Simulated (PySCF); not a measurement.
**CaCl (SMILES [Cl][Ca]): levels of theory compared**

Wanted: a comparison of 6 runs (U-wB97X-V/STO-3G, UB3LYP/STO-3G, UPBE/STO-3G, UCCSDT/STO-3G, UCISD/STO-3G, UCCSD(T)/STO-3G) of CaCl. 

The calculation is run with PySCF 2.14.0.

11 further runs of the same task are left out: 11 set aside as unsound or not needed.

## Step 1: The system as given

CaCl has 2 atoms, charge 0, and is taken as a doublet. As SMILES, `[Cl][Ca]`. The Cl1–Ca2 distance was set to 2.837 Å, away from the relaxed value.

Bond lengths: Cl1–Ca2 2.837 Å.

## Step 2: The energy at U-wB97X-V/STO-3G (run 1)

calc.py

```python
from pyscf import gto, dft

mol = gto.M(
    atom='''
Cl     0.000000     0.000000    -0.472920
Ca     0.000000     0.000000     2.364380
''',
    max_memory=1860,
    spin=1,
    verbose=3,
    basis='sto-3g',
    charge=0,
)

ks = dft.UKS(mol, xc='wb97x-v')
ks.nlcgrids.level = 1
ks.conv_tol = 1e-10
ks.grids.level = 5
ks.kernel()
if not ks.converged:
    ks = ks.newton().run(ks.mo_coeff, ks.mo_occ)

e_tot = ks.e_tot
print('Final energy', e_tot)
```

Run with:

```console
$ OMP_NUM_THREADS=1 python calc.py
```

The program printed:

```text
converged SCF energy = -1125.82184192548  <S^2> = 0.75358446  2S+1 = 2.0035813
Final energy -1125.82184192548
```

Run time: 15 s. Hardware: 1 thread of Intel Xeon Platinum 8259CL at 2.50GHz (Skylake/Cascade Lake), shared host; peak memory 0.19 GiB.

## Step 3: A single-point energy at UB3LYP/STO-3G (run 2)

input.xyz

```xyz
2

Cl     0.000000     0.000000    -0.472920
Ca     0.000000     0.000000     2.364380
```

job.py

```python
from pyscf import gto, dft

molecule = gto.M(
    atom='input.xyz',
    basis='sto-3g',
    verbose=3,
    spin=1,
    charge=0,
    max_memory=1860,
)

mf = dft.UKS(molecule)
mf.xc = 'b3lyp'
mf.grids.level = 5
mf.conv_tol = 1e-10
mf.kernel()
if not mf.converged:
    mf = mf.newton().run(mf.mo_coeff, mf.mo_occ)

etot = mf.e_tot
print('E(%s) = %.9f' % ('B3LYP', etot))
```

Run with:

```console
$ OMP_NUM_THREADS=1 python job.py
```

The program printed:

```text
WARN: HOMO -0.0284351983824306 >= LUMO -0.0284351983824274

converged SCF energy = -1125.94209458772  <S^2> = 0.75204513  2S+1 = 2.0020441
E(B3LYP) = -1125.942094588
```

Run time: 4.8 s. Hardware: 1 thread of Intel Xeon Platinum 8259CL at 2.50GHz (Skylake/Cascade Lake), shared host; peak memory 0.19 GiB.

Runs 3 to 4 aren't shown in full; the table further down has their settings and results.

## Step 4: A single-point energy at UCISD/STO-3G (run 5)

run.py

```python
from pyscf import gto, ci

mol = gto.M(
    atom=[
    ('Cl', (0.000000, 0.000000, -0.472920)),
    ('Ca', (0.000000, 0.000000, 2.364380)),
],
    basis='sto-3g',
    verbose=3,
    max_memory=1860,
    spin=1,
)

calc0 = mol.UHF()
calc0.conv_tol = 1e-10
calc0.kernel()
if not calc0.converged:
    calc0 = calc0.newton().run(calc0.mo_coeff, calc0.mo_occ)

cisd = ci.CISD(calc0, frozen=10)
cisd.kernel()
e_final = cisd.e_tot
print('E = %.10f Eh' % e_final)
```

Run with:

```console
$ OMP_NUM_THREADS=1 python run.py
```

The program printed:

```text
converged SCF energy = -1124.61155317774  <S^2> = 0.75438284  2S+1 = 2.004378
E(UCISD) = -1124.628285457786  E_corr = -0.01673228004949781
E = -1124.6282854578 Eh
```

Wall time 0.97 s (1 thread of Intel Xeon Platinum 8259CL at 2.50GHz (Skylake/Cascade Lake), shared host); peak memory 0.12 GiB.

## Step 5: The energy at UCCSD(T)/STO-3G (run 6)

job.py

```python
from pyscf import gto, scf, cc

mol = gto.Mole()
mol.atom = '''
Cl       0.000000       0.000000      -0.472920
Ca       0.000000       0.000000       2.364380
'''
mol.max_memory = 1860
mol.spin = 1
mol.verbose = 4
mol.basis = 'sto-3g'
mol.build()

calc0 = scf.UHF(mol)
calc0.conv_tol = 1e-10
calc0.kernel()
if not calc0.converged:
    calc0 = calc0.newton().run(calc0.mo_coeff, calc0.mo_occ)

mycc = cc.CCSD(calc0, frozen=10)
mycc.kernel()
e_t = mycc.ccsd_t()
energy = mycc.e_tot + e_t
print('Final energy', energy)
```

Run with:

```console
$ OMP_NUM_THREADS=1 python job.py
```

The program printed:

```text
PySCF version 2.14.0

[INPUT] num. atoms = 2
[INPUT] num. electrons = 37
[INPUT] charge = 0
[INPUT] spin (= nelec alpha-beta = 2S) = 1
[INPUT] symmetry False subgroup None
[INPUT] Mole.unit = angstrom
[INPUT] Symbol           X                Y                Z      unit          X                Y                Z       unit  Magmom
[INPUT]  1 Cl     0.000000000000   0.000000000000  -0.472920000000 AA    0.000000000000   0.000000000000  -0.893689278829 Bohr   0.0
[INPUT]  2 Ca     0.000000000000   0.000000000000   2.364380000000 AA    0.000000000000   0.000000000000   4.468030654399 Bohr   0.0

nuclear repulsion = 63.4124878274416
number of shells = 12
number of NR pGTOs = 66
number of NR cGTOs = 22
basis = sto-3g
ecp = {}

[... 61 lines left out ...]
converged SCF energy = -1124.61155317774  <S^2> = 0.75438284  2S+1 = 2.004378
[... 12 lines left out ...]
Init t2, MP2 energy = -0.0124074840091273
[... 15 lines left out ...]
UCCSD converged
[... 2 lines left out ...]
Final energy -1124.6293110776
```

Wall time 0.95 s (1 thread of Intel Xeon Platinum 8259CL at 2.50GHz (Skylake/Cascade Lake), shared host); peak memory 0.1 GiB.

## Step 6: Overview of the runs

```tsv
run	level	nlc grid	integration grid	energy (Eh)	dipole moment (D) of the reference	HOMO energy (eV)	LUMO energy (eV)	wall time
1	U-wB97X-V/STO-3G	1	5	-1125.821842	5.91	-5.41	0.69	15 s
2	UB3LYP/STO-3G	–	5	-1125.942095	5.33	-3.44	-1.44	4.8 s
3	UPBE/STO-3G	–	5	-1125.500535	4.93	-2.85	-1.89	4.5 s
4	UCCSDT/STO-3G	–	–	-1124.629533	6.47	-5.43	2.20	2.9 s
5	UCISD/STO-3G	–	–	-1124.628285	6.47	-5.43	2.20	0.97 s
6	UCCSD(T)/STO-3G	–	–	-1124.629311	6.47	-5.43	2.20	0.95 s
```

## Step 7: Results

| quantity | value |
| --- | --- |
| run 6: total energy | -1124.62931 Eh |
| run 6: dipole moment (Hartree–Fock density) | 6.47 D |
| run 6: HOMO energy (Hartree–Fock orbitals) (highest over α and β) | -5.43 eV |
| run 6: LUMO energy (Hartree–Fock orbitals) (lowest over α and β) | 2.20 eV |
| run 6: correlation energy (10 core orbitals frozen) | -17.8 mEh |
| run 6: (T) correction | -1.21 mEh |
| run 6: ⟨S²⟩ of the reference determinant | 0.754 |
| run 6: T1 diagnostic | 0.016 |

**Reading.** Over runs 1, 2, 3 the dipole moment (its size) runs from 4.93 D (UPBE/STO-3G) to 5.91 D (U-wB97X-V/STO-3G). Totals of different functionals can't be ranked against each other. In runs 1, 2, 3, 4, 5, 6 the basis is minimal, so the values are rough. All runs together took 29 s, the longest 15 s.
